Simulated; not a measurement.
# The As atom: r²SCAN0 and r²SCANh beside r²SCAN

Aim: see what exact exchange does to the levels and moments, and what it costs. r²SCAN is run first for comparison.

Computed with an electronic-structure code (DFT, plane waves (500 eV) with PBE-made PAW files, scalar-relativistic; functionals as named at each step, unless a step says otherwise).

## 1. Starting point

The box measures 14.0 × 14.4 × 14.8 Å; its three sides differ, so that it imposes no cubic symmetry.

Coordinates:

```
As
1.0
    14.00000    0.00000    0.00000
     0.00000   14.40000    0.00000
     0.00000    0.00000   14.80000
As
1
Direct
  0.50000 0.50000 0.50000
```

## 2. r²SCAN single point

The run with r²SCAN.

input.yaml reads:

```yaml
crystal:
  lattice:
    - [14.0, 0.0, 0.0]
    - [0.0, 14.4, 0.0]
    - [0.0, 0.0, 14.8]
  atoms:
    - { symbol: As, position: [0.5, 0.5, 0.5], spin: 3.0 }
  symmetry: { detect: false, time_reversal: true }
hamiltonian:
  xc: r2scan
  pseudopotentials:
    kind: paw
    paw:
      As: "pseudopotentials/As.paw"
basis:
  ecutwfc: 500
  fft_grid_basis: typed
kpoints:
  mp_grid: { grid: [1, 1, 1], shift: [0, 0, 0] }
magnetization:
  spin_polarized: true
scf:
  occupations: { method: fermi_dirac, width: 0.01 }
```

Started as:

```console
> dft run input.yaml --threads 4 --pin off --max-ram 10240MiB --backend cpu --events-out ev --progress --plain --runs-dir out
```

Output:

```text
Warning: RAYON_NUM_THREADS=4 ignored (pool sized by the plan → 4); use --threads N
Engine: dft, aarch64-unknown-linux-gnu
Pseudopotentials: kind: paw
Pseudopotential: As, paw, valence charge 15, recommended cutoff 500 eV (meta_gga), <dir>
Functional definition: r2SCAN
  parameter k0 = 0.174
  parameter k1 = 0.065
  parameter a1 = 4.9479
  exchange = r2scan_x(k0 = k0, k1 = k1, a1 = a1)
  correlation = r2scan_c
Crystal: 1 atoms, lattice volume = 2983.680 Å³
Basis set: ecut = 500 eV, 75747 PW (Γ), exchange–correlation on 432×432×432 points (64 copies of the dense FFT grid, shifted against one another)
Bands: 13, of which v1, the nominal top of the filled ones, is band 8 counted from 1 (7 counted from 0)
Symmetry: 1 space group operations
k-points: 1
Non-local potential: As, projectors of the file, l = 0: 2, l = 1: 2, l = 2: 3, l = 3: 1
PAW form: soft (Blöchl's): semilocal exchange-correlation on the pseudo side does not see the compensation charge
PAW frozen core: As, regenerated for the run's functional (the file was generated under x = pbe(κ = 0.804, μ = 0.2195149727645171), c = pbe(β = 0.06672455060314922))
PAW one-centre angular grid: As, 590 points (default); XC on 160 Gauss nodes
Initial density: superposition of atomic densities (neutral atoms: chi_scale 0, normalization atom)
Starting moments: Σ|m| = 3 μB on 1 of 1 site
Initial wavefunctions: pseudopotential atomic-orbital guess
Functional: x = r2scan, c = r2scan; τ floored in thin density (d = 2e-4 eV/Å³)
iter 1 solved again at ethr=8.50e-5 eV; its pass at ethr=3.10e-3 eV (dr2=1.27e-2 eV) is discarded
SCF iter   1: F=—  HF=-4859.080284 eV  |F-HF|=—  |Δ(HF+E_count)|=         —  Δρ=1.99e-2 (↑1.98e-2 ↓1.99e-2)  dr2=1.45e-2  dr2_τ=4.15e-3  dr2_m=1.07e1  M=3.000 μB ∫|m|=3.013 μB  β_m=0.30  ethr=8.50e-5  ⟨swp⟩=2.0  Hψ=209  notcnv=0
preconditioner: auto → Resta (q_TF=auto, 1.129 Å⁻¹)  ε∞=1.1  [insulator: Δε(μ)=1.181 eV  Ē_g=4.936 eV  σ=0.010 eV  W_gap=1.00  n_scr=80 (ndim 8)  ℏωp=1.2 eV  f_vac=0.942  D(μ)=0.00/eV (n_scr^D=0)  ε∞_Penn≈1.1  vacuum switching on, ρ_ref=1.8e-3 e/Å³]
spin=Collinear: Resta preconditioning applied to the charge; magnetization (m = ρ↑ − ρ↓) channel mixes plain (no charge-response kernel on spin).
SCF iter   2: F=—  HF=-4860.319307 eV  |F-HF|=—  |Δ(HF+E_count)|=    1.24e0  Δρ=1.40e-2 (↑1.40e-2 ↓1.40e-2)  dr2=4.64e-3  dr2_τ=7.01e-3  dr2_m=5.35e0  M=3.000 μB ∫|m|=3.015 μB  β_m=1.00  ethr=8.50e-5  ⟨swp⟩=5.0  Hψ=67  notcnv=0  κ⁻¹=1.0e0(r=1)
spin-set hold released at iteration 2 (site moments show no strong build): the magnetisation degrees of freedom join the quasi-Newton model from the next iteration; the mixer history was kept
SCF iter   3: F=—  HF=-4859.083892 eV  |F-HF|=—  |Δ(HF+E_count)|=    1.24e0  Δρ=7.29e-4 (↑7.29e-4 ↓6.98e-4)  dr2=1.28e-3  dr2_τ=4.84e-4  dr2_m=1.38e-2  M=3.000 μB ∫|m|=3.021 μB  β_m=1.20  ethr=3.09e-5  ⟨swp⟩=7.0  Hψ=116  notcnv=0  defer=3  κ⁻¹=3.5e-3(r=2)
SCF iter   4: F=—  HF=-4860.334253 eV  |F-HF|=—  |Δ(HF+E_count)|=    1.25e0  Δρ=1.69e-4 (↑1.35e-4 ↓1.69e-4)  dr2=6.62e-4  dr2_τ=2.53e-5  dr2_m=5.78e-4  M=3.000 μB ∫|m|=3.019 μB  β_m=1.20  ethr=8.50e-6  ⟨swp⟩=4.0  Hψ=67  notcnv=0  defer=3  κ⁻¹=2.9e-3(r=3)
SCF iter   5: F=—  HF=-4860.833944 eV  |F-HF|=—  |Δ(HF+E_count)|=   5.00e-1  Δρ=1.27e-4 (↑1.27e-4 ↓1.19e-4)  dr2=4.21e-4  dr2_τ=2.18e-5  dr2_m=3.80e-4  M=3.000 μB ∫|m|=3.021 μB  β_m=1.20  ethr=4.42e-6  ⟨swp⟩=4.5  Hψ=69  notcnv=0  defer=3  κ⁻¹=1.2e-5(r=4)
SCF iter   6: F=—  HF=-4861.595238 eV  |F-HF|=—  |Δ(HF+E_count)|=   7.61e-1  Δρ=6.65e-5 (↑5.36e-5 ↓6.65e-5)  dr2=5.78e-5  dr2_τ=4.47e-6  dr2_m=8.92e-5  M=3.000 μB ∫|m|=3.025 μB  β_m=1.20  ethr=2.80e-6  ⟨swp⟩=6.5  Hψ=83  notcnv=0  defer=3  κ⁻¹=6.6e-6(r=5)
SCF iter   7: F=—  HF=-4861.706104 eV  |F-HF|=—  |Δ(HF+E_count)|=   1.11e-1  Δρ=1.42e-5 (↑1.42e-5 ↓1.11e-5)  dr2=1.28e-5  dr2_τ=2.40e-7  dr2_m=9.55e-7  M=3.000 μB ∫|m|=3.027 μB  β_m=1.20  ethr=3.85e-7  ⟨swp⟩=5.5  Hψ=81  notcnv=0  defer=3  κ⁻¹=1.1e-6(r=6)
SCF iter   8: F=—  HF=-4861.708545 eV  |F-HF|=—  |Δ(HF+E_count)|=   2.44e-3  Δρ=8.30e-6 (↑8.30e-6 ↓8.24e-6)  dr2=6.10e-6  dr2_τ=1.93e-7  dr2_m=3.75e-8  M=3.000 μB ∫|m|=3.027 μB  β_m=1.20  ethr=8.50e-8  ⟨swp⟩=3.5  Hψ=66  notcnv=0  defer=3  κ⁻¹=9.9e-8(r=7)
SCF iter   9: F=—  HF=-4861.709846 eV  |F-HF|=—  |Δ(HF+E_count)|=   1.30e-3  Δρ=1.12e-5 (↑9.08e-6 ↓1.12e-5)  dr2=4.53e-7  dr2_τ=1.23e-7  dr2_m=2.57e-6  M=3.000 μB ∫|m|=3.027 μB  β_m=1.20  ethr=4.07e-8  ⟨swp⟩=4.5  Hψ=66  notcnv=0  defer=3  κ⁻¹=4.4e-8(r=8)
SCF iter  10: F=—  HF=-4861.710718 eV  |F-HF|=—  |Δ(HF+E_count)|=   8.71e-4  Δρ=5.56e-6 (↑5.56e-6 ↓5.05e-6)  dr2=3.59e-7  dr2_τ=4.02e-8  dr2_m=6.79e-7  M=3.000 μB ∫|m|=3.028 μB  β_m=1.20  ethr=3.02e-9  ⟨swp⟩=4.0  Hψ=65  notcnv=0  defer=3  κ⁻¹=1.2e-8(r=8)
SCF iter  11: F=—  HF=-4861.710666 eV  |F-HF|=—  |Δ(HF+E_count)|=   5.22e-5  Δρ=2.31e-6 (↑1.78e-6 ↓2.31e-6)  dr2=2.75e-8  dr2_τ=5.15e-9  dr2_m=9.86e-8  M=3.000 μB ∫|m|=3.028 μB  β_m=1.20  ethr=6.67e-10  ⟨swp⟩=1.0  Hψ=104  notcnv=0  κ⁻¹=1.2e-6(r=8)
SCF iter  12: F=—  HF=-4861.710688 eV  |F-HF|=—  |Δ(HF+E_count)|=   2.18e-5  Δρ=1.64e-6 (↑1.64e-6 ↓1.52e-6)  dr2=1.14e-8  dr2_τ=3.20e-9  dr2_m=6.22e-8  M=3.000 μB ∫|m|=3.028 μB  β_m=1.20  ethr=1.83e-10  ⟨swp⟩=3.5  Hψ=60  notcnv=0  κ⁻¹=3.4e-6(r=8)
SCF iter  13: F=—  HF=-4861.710712 eV  |F-HF|=—  |Δ(HF+E_count)|=   2.43e-5  Δρ=2.53e-7 (↑2.53e-7 ↓2.18e-7)  dr2=7.64e-11  dr2_τ=7.62e-11  dr2_m=1.50e-9  M=3.000 μB ∫|m|=3.028 μB  β_m=1.20  ethr=7.62e-11  ⟨swp⟩=4.5  Hψ=70  notcnv=0  κ⁻¹=8.6e-7(r=8)
SCF iter  14: F=—  HF=-4861.710713 eV  |F-HF|=—  |Δ(HF+E_count)|=   1.48e-6  Δρ=1.06e-7 (↑8.27e-8 ↓1.06e-7)  dr2=1.51e-10  dr2_τ=1.09e-11  dr2_m=2.14e-10  M=3.000 μB ∫|m|=3.028 μB  β_m=1.20  ethr=1.00e-12  ⟨swp⟩=4.5  Hψ=70  notcnv=0  κ⁻¹=4.6e-8(r=8)
SCF iter  15: F=—  HF=-4861.710714 eV  |F-HF|=—  |Δ(HF+E_count)|=   1.04e-6  Δρ=3.58e-8 (↑3.58e-8 ↓2.84e-8)  dr2=9.26e-11  dr2_τ=1.95e-12  dr2_m=7.52e-12  M=3.000 μB ∫|m|=3.028 μB  β_m=1.20  ethr=1.00e-12  ⟨swp⟩=4.5  Hψ=70  notcnv=0  κ⁻¹=4.5e-7(r=8)
SCF iter  16: F=-4861.710715 eV  HF=-4861.710714 eV  |F-HF|=2.06e-8  |Δ(HF+E_count)|=   1.24e-7  Δρ=1.29e-8 (↑1.29e-8 ↓1.21e-8)  dr2=2.57e-12  dr2_τ=2.19e-13  dr2_m=1.81e-12  M=3.000 μB ∫|m|=3.028 μB  ethr=1.00e-12  ⟨swp⟩=3.5  Hψ=65  notcnv=0
SCF 1 converged in 16 iterations: F = -4861.710715 eV  dr2 = 2.57e-12
iteration 16: the least curvature of the free energy that was read at this close is 0.664 (0.946 in the run's own bands): not negative
this state was not tested for a lower state beside it, because the mixer in use, unlike msr1, does not test its closes by its own steps (another_mixer; see scf.mixing.algorithm and scf.lower_state_search)
SCF converged after 16 iterations
Magnetization: 3.0000 μB (9.0000 up, 6.0000 down)
Absolute magnetization: 3.0077 μB (∫|ρ↑−ρ↓|, with the PAW one-centre terms)
Spin contamination: 0.0008 ħ² per cell (⟨S²⟩ above its minimum at these occupations)
Per-site moments (μB) at R_I (Å): [(2.9999935431263705, 5.775)]
Free energy (F): -4861.710715 eV
Harris-Foulkes:  -4861.710714 eV  (|F-HF|=2.06e-8)
Internal energy: -4861.710715 eV  (E = F + TS)
E sigma→0 (E₀):  -4861.710715 eV
Fermi energy:    -4.521792 eV
--- Per-component energies (eV) ---
  E_band       = -456.874840
  E_kinetic    = 101.035537
  E_local      = -4073.465397  (includes V_loc(G=0)·N_el)
  E_nonlocal   = -671.114685
  E_hartree    = 2020.787796
  E_xc         = -72.441686
  E_vxc        = -84.011725  (∫ρ·V_xc dr)
  E_paw        = -1846.035062  (= ΣΔE_a)
  E_vpaw       = 223.003678  (= ΣTr[D̂ρ^β])
  E_aug_tail   = -0.000006  (compensation charges beyond the density's cutoff)
  E_vtau       = 6.102089  (kinetic-family band-sum trace: ∫τ·v_τ [+ j·A + Jᵃ·Aᵃ] dr)
  E_ewald      = -319.019804
  E_core_change = -1.457408  (= ΣΔE_core)
  E_smearing   = -0.000000  (= −TS)
  E_closure    = -0.000000  (closes the sum)
  Σ components = -4861.710715   (vs F -4861.710715, Δ=0.00e0)
--- Band table (eV) ---
  k-point 0 ↑: bands = ["-41.0999", "-41.0999", "-41.0999", "-41.0999", "-41.0999", "-15.9247", "-6.1997", "-6.1997", "-6.1997", "-0.0801", "0.5654", "0.7146", "0.7520"]
  k-point 0 ↓: bands = ["-40.8087", "-40.8087", "-40.8087", "-40.8087", "-40.8087", "-12.8077", "-2.8439", "-2.8439", "-2.8439", "0.1733", "0.8216", "0.8576", "0.8692"]
```

Run time: 8 min. Hardware: 4 threads of Arm Neoverse V2, shared host; peak memory 5.8 GiB.

## 3. r²SCAN0 single point

The run with r²SCAN0.

Edit input.yaml of step 2 so:

```diff
@@ -9,3 +9,3 @@
 hamiltonian:
-  xc: r2scan
+  xc: r2scan0
   pseudopotentials:
```

Started as:

```console
> dft run input.yaml --threads 4 --pin off --max-ram 10240MiB --backend cpu --events-out ev --progress --plain --runs-dir out
```

Output:

```text
Warning: RAYON_NUM_THREADS=4 ignored (pool sized by the plan → 4); use --threads N
Engine: dft, aarch64-unknown-linux-gnu
Pseudopotentials: kind: paw
Pseudopotential: As, paw, valence charge 15, recommended cutoff 500 eV (meta_gga), <dir>
Functional definition: r2SCAN0
  parameter a = 0.25
  parameter k0 = 0.174
  parameter k1 = 0.065
  parameter a1 = 4.9479
  exchange = (1 - a)*r2scan_x(k0 = k0, k1 = k1, a1 = a1) + a*exact_x
  correlation = r2scan_c
Crystal: 1 atoms, lattice volume = 2983.680 Å³
Basis set: ecut = 500 eV, 75747 PW (Γ), exchange–correlation on 432×432×432 points (64 copies of the dense FFT grid, shifted against one another)
Bands: 13, of which v1, the nominal top of the filled ones, is band 8 counted from 1 (7 counted from 0)
Symmetry: 1 space group operations
k-points: 1
Non-local potential: As, projectors of the file, l = 0: 2, l = 1: 2, l = 2: 3, l = 3: 1
PAW form: soft (Blöchl's): semilocal exchange-correlation on the pseudo side does not see the compensation charge
PAW frozen core: As, regenerated for the run's functional, and the local potential with it (the file was generated under x = pbe(κ = 0.804, μ = 0.2195149727645171), c = pbe(β = 0.06672455060314922))
PAW one-centre angular grid: As, 590 points (default); XC on 160 Gauss nodes
Initial density: superposition of atomic densities (neutral atoms: chi_scale 0, normalization atom)
Starting moments: Σ|m| = 3 μB on 1 of 1 site
Initial wavefunctions: pseudopotential atomic-orbital guess
Functional: x = r2scan, c = r2scan; τ floored in thin density (d = 2e-4 eV/Å³), warm-up for x = 0.75 r2scan + 0.25 exact, c = r2scan; τ floored in thin density (d = 2e-4 eV/Å³)
iter 1 solved again at ethr=2.38e-5 eV; its pass at ethr=1.00e-1 eV (dr2=3.56e-3 eV) is discarded
SCF iter   1: F=—  HF=-4859.079657 eV  |F-HF|=—  |Δ(HF+E_count)|=         —  Δρ=1.99e-2 (↑1.98e-2 ↓1.99e-2)  dr2=1.41e-2  dr2_τ=4.14e-3  dr2_m=1.07e1  M=3.000 μB ∫|m|=3.013 μB  β_m=0.30  ethr=2.38e-5  ⟨swp⟩=20.0  Hψ=309  notcnv=8  reapply=2
eigensolver tolerance schedule calibrated: the retry pair's looser diagonalisation under-reported the residual by θ = 0.75 (0.21/decade); ethr = c·dr2/N_el runs at the constant in force after the calibration composes with the one it found (an armed cap, an earlier calibration), c = 2.4e-2
preconditioner: auto → none  [insulator: Δε(μ)=1.181 eV  Ē_g=4.944 eV  σ=0.010 eV  W_gap=1.00  n_scr=80 (ndim 8)  ℏωp=1.2 eV  f_vac=0.942  D(μ)=0.00/eV (n_scr^D=0)]
SCF iter   2: F=—  HF=-4860.319084 eV  |F-HF|=—  |Δ(HF+E_count)|=    1.24e0  Δρ=1.40e-2 (↑1.40e-2 ↓1.40e-2)  dr2=4.36e-3  dr2_τ=7.03e-3  dr2_m=5.35e0  M=3.000 μB ∫|m|=3.015 μB  β_m=0.30  ethr=2.21e-5  ⟨swp⟩=6.0  Hψ=122  notcnv=0  defer=7
SCF iter   3: F=—  HF=-4860.989306 eV  |F-HF|=—  |Δ(HF+E_count)|=   6.70e-1  Δρ=9.87e-3 (↑9.87e-3 ↓9.85e-3)  dr2=4.39e-4  dr2_τ=2.58e-3  dr2_m=2.66e0  M=3.000 μB ∫|m|=3.019 μB  β_m=1.00  ethr=6.83e-6  ⟨swp⟩=5.0  Hψ=112  notcnv=0  defer=8
SCF iter   4: F=—  HF=-4860.491124 eV  |F-HF|=—  |Δ(HF+E_count)|=   4.98e-1  Δρ=5.24e-4 (↑5.03e-4 ↓5.24e-4)  dr2=3.61e-4  dr2_τ=2.41e-4  dr2_m=7.17e-3  M=3.000 μB ∫|m|=3.023 μB  β_m=1.00  ethr=6.88e-7  ⟨swp⟩=7.0  Hψ=151  notcnv=0  defer=8
SCF iter   5: F=—  HF=-4860.944034 eV  |F-HF|=—  |Δ(HF+E_count)|=   4.53e-1  Δρ=4.31e-5 (↑2.56e-5 ↓4.31e-5)  dr2=9.15e-6  dr2_τ=3.27e-6  dr2_m=2.93e-5  M=3.000 μB ∫|m|=3.022 μB  β_m=0.30  ethr=5.66e-7  ⟨swp⟩=5.0  Hψ=115  notcnv=0  defer=11
Mixer restart at iter 5: flushing history
spin-set hold released at iteration 5 (site moments contracting): the magnetisation degrees of freedom join the quasi-Newton model from the next iteration; the mixer history was flushed
SCF iter   6: F=—  HF=-4861.300968 eV  |F-HF|=—  |Δ(HF+E_count)|=   3.57e-1  Δρ=1.04e-4 (↑9.90e-5 ↓1.04e-4)  dr2=9.43e-6  dr2_τ=1.21e-5  dr2_m=2.78e-4  M=3.000 μB ∫|m|=3.023 μB  β_m=0.64  ethr=1.43e-8  ⟨swp⟩=7.0  Hψ=150  notcnv=0  defer=7
SCF iter   7: F=-4861.710108 eV  HF=-4861.709102 eV  |F-HF|=1.01e-3  |Δ(HF+E_count)|=   4.08e-1  Δρ=1.26e-4 (↑1.24e-4 ↓1.26e-4)  dr2=5.01e-6  dr2_τ=9.78e-6  dr2_m=4.25e-4  M=3.000 μB ∫|m|=3.026 μB  ethr=1.43e-8  ⟨swp⟩=7.0  Hψ=163  notcnv=0  defer=7  reapply=1
SCF 1 stopped early in 7 iterations: F = -4861.710108 eV  dr2 = 5.01e-6
Initial density: handed on by an earlier stage of this run
Starting moments: Σ|m| = 3 μB on 1 of 1 site; this step starts from the density that it was given
Initial wavefunctions: those handed on with the density
Functional: x = 0.75 r2scan + 0.25 exact, c = r2scan; τ floored in thin density (d = 2e-4 eV/Å³)
Exchange kernel: α = 0.2500, full range, Wigner–Seitz truncation, v(0) = 7101.2511 eV·Å³, q-mesh 1×1×1, nearest image of the exchange supercell L = 14.00 Å, pair-density grid 64×72×72, without the augmentation charges, whose exchange is taken in its separable form (sized by the pseudopotential files, 108×108×108 at the most)
Frozen-core exchange: fock
SCF iter   1: F=—  HF=-4861.027927 eV  |F-HF|=—  |Δ(HF+E_count)|=         —  Δρ=2.31e-4 (↑1.82e-4 ↓2.31e-4)  dr2=1.25e-3  dr2_τ=2.14e-5  dr2_m=4.59e-4  M=3.000 μB ∫|m|=3.026 μB  β_m=0.30  ethr=3.34e-7  ⟨swp⟩=20.0  Hψ=243  notcnv=6
preconditioner: auto → none  [insulator: Δε(μ)=5.267 eV  Ē_g=7.155 eV  σ=0.010 eV  W_gap=1.00  n_scr=80 (ndim 8)  ℏωp=1.2 eV  f_vac=0.949  D(μ)=0.00/eV (n_scr^D=0)]
SCF iter   2: F=—  HF=-4861.027103 eV  |F-HF|=—  |Δ(HF+E_count)|=   8.24e-4  Δρ=1.71e-4 (↑1.14e-4 ↓1.71e-4)  dr2=5.09e-4  dr2_τ=7.81e-6  dr2_m=2.20e-4  M=3.000 μB ∫|m|=3.026 μB  β_m=0.49  ethr=3.34e-7  ⟨swp⟩=5.5  Hψ=106  notcnv=0  defer=7
SCF iter   3: F=—  HF=-4861.027249 eV  |F-HF|=—  |Δ(HF+E_count)|=   1.46e-4  Δρ=5.03e-5 (↑4.45e-6 ↓5.03e-5)  dr2=4.82e-5  dr2_τ=7.85e-7  dr2_m=1.98e-5  M=3.000 μB ∫|m|=3.026 μB  β_m=0.69  ethr=3.34e-7  ⟨swp⟩=6.0  Hψ=123  notcnv=0  defer=6
SCF iter   4: F=—  HF=-4861.027264 eV  |F-HF|=—  |Δ(HF+E_count)|=   1.52e-5  Δρ=2.81e-5 (↑1.91e-5 ↓2.81e-5)  dr2=1.62e-5  dr2_τ=3.06e-7  dr2_m=7.91e-6  M=3.000 μB ∫|m|=3.027 μB  β_m=0.68  ethr=3.14e-7  ⟨swp⟩=5.0  Hψ=103  notcnv=0  defer=9
SCF iter   5: F=—  HF=-4861.027260 eV  |F-HF|=—  |Δ(HF+E_count)|=   3.59e-6  Δρ=1.08e-5 (↑7.69e-6 ↓1.08e-5)  dr2=1.93e-6  dr2_τ=3.36e-8  dr2_m=1.51e-6  M=3.000 μB ∫|m|=3.027 μB  β_m=0.84  ethr=1.05e-7  ⟨swp⟩=6.0  Hψ=107  notcnv=0  defer=6
iter 6 solved again at ethr=5.45e-10 eV; its pass at ethr=1.27e-8 eV (dr2=8.18e-8 eV) is discarded
SCF iter   6: F=-4861.027259 eV  HF=-4861.027260 eV  |F-HF|=4.44e-7  |Δ(HF+E_count)|=   6.66e-7  Δρ=2.67e-6 (↑1.20e-6 ↓2.67e-6)  dr2=8.48e-8  dr2_τ=1.80e-9  dr2_m=5.68e-8  M=3.000 μB ∫|m|=3.027 μB  ethr=5.45e-10  ⟨swp⟩=3.5  Hψ=166  notcnv=0  defer=8
SCF 2 stopped early in 6 iterations: F = -4861.027259 eV  dr2 = 8.48e-8
hybrid outer 1: dexx = +1.216e-3 eV, tail = 5.98e-6 eV
Exchange kernel: α = 0.2500, full range, Wigner–Seitz truncation, v(0) = 7101.2511 eV·Å³, q-mesh 1×1×1, nearest image of the exchange supercell L = 14.00 Å, pair-density grid 64×72×72, without the augmentation charges, whose exchange is taken in its separable form (sized by the pseudopotential files, 108×108×108 at the most)
Frozen-core exchange: fock
SCF iter   1: F=—  HF=-4861.027305 eV  |F-HF|=—  |Δ(HF+E_count)|=         —  Δρ=1.75e-6 (↑1.61e-6 ↓1.75e-6)  dr2=1.43e-7  dr2_τ=2.55e-9  dr2_m=1.73e-9  M=3.000 μB ∫|m|=3.027 μB  β_m=0.30  ethr=1.99e-7  ⟨swp⟩=20.0  Hψ=167  notcnv=4
preconditioner: auto → none  [insulator: Δε(μ)=5.273 eV  Ē_g=7.159 eV  σ=0.010 eV  W_gap=1.00  n_scr=80 (ndim 8)  ℏωp=1.2 eV  f_vac=0.949  D(μ)=0.00/eV (n_scr^D=0)]
SCF iter   2: F=-4861.027305 eV  HF=-4861.027305 eV  |F-HF|=1.75e-7  |Δ(HF+E_count)|=   2.60e-7  Δρ=1.34e-6 (↑1.21e-6 ↓1.34e-6)  dr2=8.06e-8  dr2_τ=1.06e-9  dr2_m=1.41e-9  M=3.000 μB ∫|m|=3.027 μB  ethr=9.01e-10  ⟨swp⟩=5.0  Hψ=80  notcnv=0  defer=5
SCF 3 converged in 2 iterations: F = -4861.027305 eV  dr2 = 8.06e-8
hybrid outer 2: dexx = +1.114e-7 eV, tail = 1.97e-7 eV, Δε = 1.10e-3 eV (about 2.71e-4 eV left of the loop's levels)
this state was not tested for a lower state beside it, because the functional holds exact exchange (a hybrid, or Hartree-Fock), whose exchange loop this test does not read (fock_operator); the stability check (scf.self_checks: high) cannot read this state: a pseudopotential is PAW: the check reads norm-conserving sets alone
hybrid SCF converged: 2 outer / 8 inner (+7 warm-up), last move |dexx| = 1.11e-7 eV, tail = 1.97e-7 eV
Magnetization: 3.0000 μB (9.0000 up, 6.0000 down)
Absolute magnetization: 3.0071 μB (∫|ρ↑−ρ↓|, with the PAW one-centre terms)
Spin contamination: 0.0008 ħ² per cell (⟨S²⟩ above its minimum at these occupations)
Per-site moments (μB) at R_I (Å): [(2.9999950206659625, 5.775)]
Free energy (F): -4861.027305 eV
Frozen-core exchange: fock
Harris-Foulkes:  -4861.027305 eV  (|F-HF|=1.75e-7)
Internal energy: -4861.027305 eV  (E = F + TS)
E sigma→0 (E₀):  -4861.027305 eV
Fermi energy:    -4.621385 eV
--- Per-component energies (eV) ---
  E_band       = -502.683809
  E_kinetic    = 100.439895
  E_local      = -4073.973334  (includes V_loc(G=0)·N_el)
  E_nonlocal   = -671.670920
  E_hartree    = 2021.789201
  E_xc         = -55.925928
  E_vxc        = -63.465171  (∫ρ·V_xc dr)
  E_exx        = -67.380145  (= α·E_x^exact, valence–valence)
  E_paw        = -1793.538527  (= ΣΔE_a)
  E_vpaw       = 293.225642  (= ΣTr[D̂ρ^β])
  E_aug_tail   = -0.000006  (compensation charges beyond the density's cutoff)
  E_vtau       = 3.933464  (kinetic-family band-sum trace: ∫τ·v_τ [+ j·A + Jᵃ·Aᵃ] dr)
  E_ewald      = -319.019804
  E_core_change = -1.747736  (= ΣΔE_core)
  E_smearing   = -0.000000  (= −TS)
  E_closure    = 0.000000  (closes the sum)
  Σ components = -4861.027305   (vs F -4861.027305, Δ=-9.09e-13)
--- Band table (eV) ---
  k-point 0 ↑: bands = ["-45.0796", "-45.0796", "-45.0796", "-45.0796", "-45.0796", "-17.7266", "-7.2577", "-7.2576", "-7.2576", "-0.0100"]
  k-point 0 ↓: bands = ["-44.7944", "-44.7944", "-44.7944", "-44.7944", "-44.7944", "-13.8143", "-1.9852", "-1.9851", "-1.9851", "0.1670"]
  guard bands above this table: 3 of the run's 13 bands. The solve was not asked for them (output.publish_guard_bands: true or output.eigenvalues: true publishes all)
```

It took 1.9 min on 4 threads of Arm Neoverse V2, shared host; peak memory 6.1 GiB.

(Part 1 of 2 ends here.)
